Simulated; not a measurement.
# Rb3Ge4Br12: the cost of one run

Program: an electronic-structure code. Level of theory: DFT PBE+D3(BJ), plane waves, PAW, scalar-relativistic, no spin polarisation. These are calculated values, not measurements.

## 1. The structure to begin with

The cell holds 19 atoms (Br12Ge4Rb3): a = 9.857 Å, b = 9.857 Å, c = 8.309 Å, α = 99.99°, β = 80.01°, γ = 79.08°.

The coordinates stand in the first input below.

## 2. Run 1

110 steps of 3 fs at constant energy, with velocities drawn for 1800 K.

input.yaml

```yaml
crystal:
  lattice:
    - [-6.275222, -7.601696, 0.0]
    - [6.275222, -7.601696, 0.0]
    - [-2.265101, 0.0, 7.993811]
  atoms:
    - { symbol: Rb, position: [0.9637311, 0.2862689, 0.7055076] }
    - { symbol: Ge, position: [0.0929483, 0.1570517, 0.112506] }
    - { symbol: Ge, position: [0.9070517, 0.8429483, 0.887494] }
    - { symbol: Br, position: [0.7921454, 0.4578546, 0.1291321] }
    - { symbol: Br, position: [0.2078546, 0.5421454, 0.8708679] }
    - { symbol: Br, position: [0.8437737, 0.6564809, 0.6804446] }
    - { symbol: Br, position: [0.9064809, 0.0937737, 0.3195554] }
    - { symbol: Br, position: [0.0935191, 0.9062263, 0.6804446] }
    - { symbol: Br, position: [0.1562263, 0.3435191, 0.3195554] }
    - { symbol: Rb, position: [0.4637311, 0.7862689, 0.7055076] }
    - { symbol: Rb, position: [0.5362689, 0.2137311, 0.2944924] }
    - { symbol: Ge, position: [0.5929483, 0.6570517, 0.112506] }
    - { symbol: Ge, position: [0.4070517, 0.3429483, 0.887494] }
    - { symbol: Br, position: [0.2921454, 0.9578546, 0.1291321] }
    - { symbol: Br, position: [0.7078546, 0.0421454, 0.8708679] }
    - { symbol: Br, position: [0.3437737, 0.1564809, 0.6804446] }
    - { symbol: Br, position: [0.4064809, 0.5937737, 0.3195554] }
    - { symbol: Br, position: [0.5935191, 0.4062263, 0.6804446] }
    - { symbol: Br, position: [0.6562263, 0.8435191, 0.3195554] }
total_charge: -1
basis:
  ecutwfc: 420.0
kpoints:
  mp_grid: { grid: [1, 1, 1] }
hamiltonian:
  xc: pbe
  dispersion: d3bj
scf:
  occupations: { method: fermi_dirac, width: 0.05 }
  lower_state_search: "off"
md:
  timestep: 3
  n_steps: 110
  ensemble: nve
  temperature: 1800.0
  initial_velocities: maxwell_boltzmann
  seed: 762057
```

The run is started by

```console
> dft run input.yaml --threads 1 --pin off --max-ram 3072MiB --backend cpu --events-out ev --progress --plain --runs-dir out
```

Q: Estimate wall time and peak memory on 1 thread of Arm Neoverse N1, shared host.

About 13 min, with a peak of 0.71 GiB.
